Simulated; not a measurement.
# Al4C3: the cost of one run

Computed with an electronic-structure code (DFT r2SCAN, scalar-relativistic, plane waves, PAW, unless a step's input says otherwise).

**1. The system as given**

Symmetry: R-3m, No. 166, trigonal system. The conventional cell has a = 3.329 Å, b = 3.329 Å, c = 24.980 Å, α = 90.00°, β = 90.00°, γ = 120.00°. Around Al (site symmetry 3m) lie 4 C at 1.94 to 2.22 Å. Around Al (site symmetry 3m) lie 4 C at 1.90 to 2.17 Å. C (site symmetry 3m) has 5 Al at 1.90 to 2.22 Å as nearest neighbours. C (site symmetry -3m) is surrounded by 6 Al at 2.17 Å.

Coordinates:

```cif
data_structure
_symmetry_space_group_name_H-M 'P 1'
_symmetry_Int_Tables_number 1
_cell_length_a 8.5456
_cell_length_b 8.5456
_cell_length_c 8.5456
_cell_angle_alpha 22.464
_cell_angle_beta 22.464
_cell_angle_gamma 22.464
_cell_volume 79.92
loop_
_atom_site_label
_atom_site_type_symbol
_atom_site_fract_x
_atom_site_fract_y
_atom_site_fract_z
_atom_site_occupancy
Al1 Al 0.12800 0.12800 0.12800 1
Al2 Al 0.87200 0.87200 0.87200 1
Al3 Al 0.29300 0.29300 0.29300 1
Al4 Al 0.70700 0.70700 0.70700 1
C1 C 0.21700 0.21700 0.21700 1
C2 C 0.78300 0.78300 0.78300 1
C3 C 0.00000 0.00000 0.00000 1
```

The structure comes from the Crystallography Open Database.

(A quick probe on a coarse mesh, which set the mesh and smearing, is not shown.)

**3. Rough relaxation on the coarse mesh**

Input file input.yaml:

```yaml
crystal:
  lattice:
    - [1.6645, 0.9609995231, 8.3266666667]
    - [-1.6645, 0.9609995231, 8.3266666667]
    - [0.0, -1.9219990461, 8.3266666667]
  atoms:
    - { symbol: Al, position: [0.128, 0.128, 0.128] }
    - { symbol: Al, position: [0.872, 0.872, 0.872] }
    - { symbol: Al, position: [0.293, 0.293, 0.293] }
    - { symbol: Al, position: [0.707, 0.707, 0.707] }
    - { symbol: C, position: [0.217, 0.217, 0.217] }
    - { symbol: C, position: [0.783, 0.783, 0.783] }
    - { symbol: C, position: [0.0, 0.0, 0.0] }
basis:
  ecutwfc: 500
kpoints:
  mp_grid: { grid: [6, 6, 6] }
hamiltonian:
  xc: r2scan
scf:
  occupations: { method: gaussian, width: 0.1 }
output:
  forces: true
  stress: true
  eigenvalues: true
relax:
  adjacent_minimum: "off"
  f_tol: 0.05
  max_steps: 80
  cell: { stress_tol: 0.5 }
```

The run is started by

```sh
dft run input.yaml --threads 2 --pin off --max-ram 4096MiB --backend cpu --events-out ev --progress --plain --runs-dir out
```

**Question.** How long does this run take on 2 threads of Arm Neoverse V2, shared host, and how much memory does it need?

About 19 s, with a peak of 0.54 GiB.
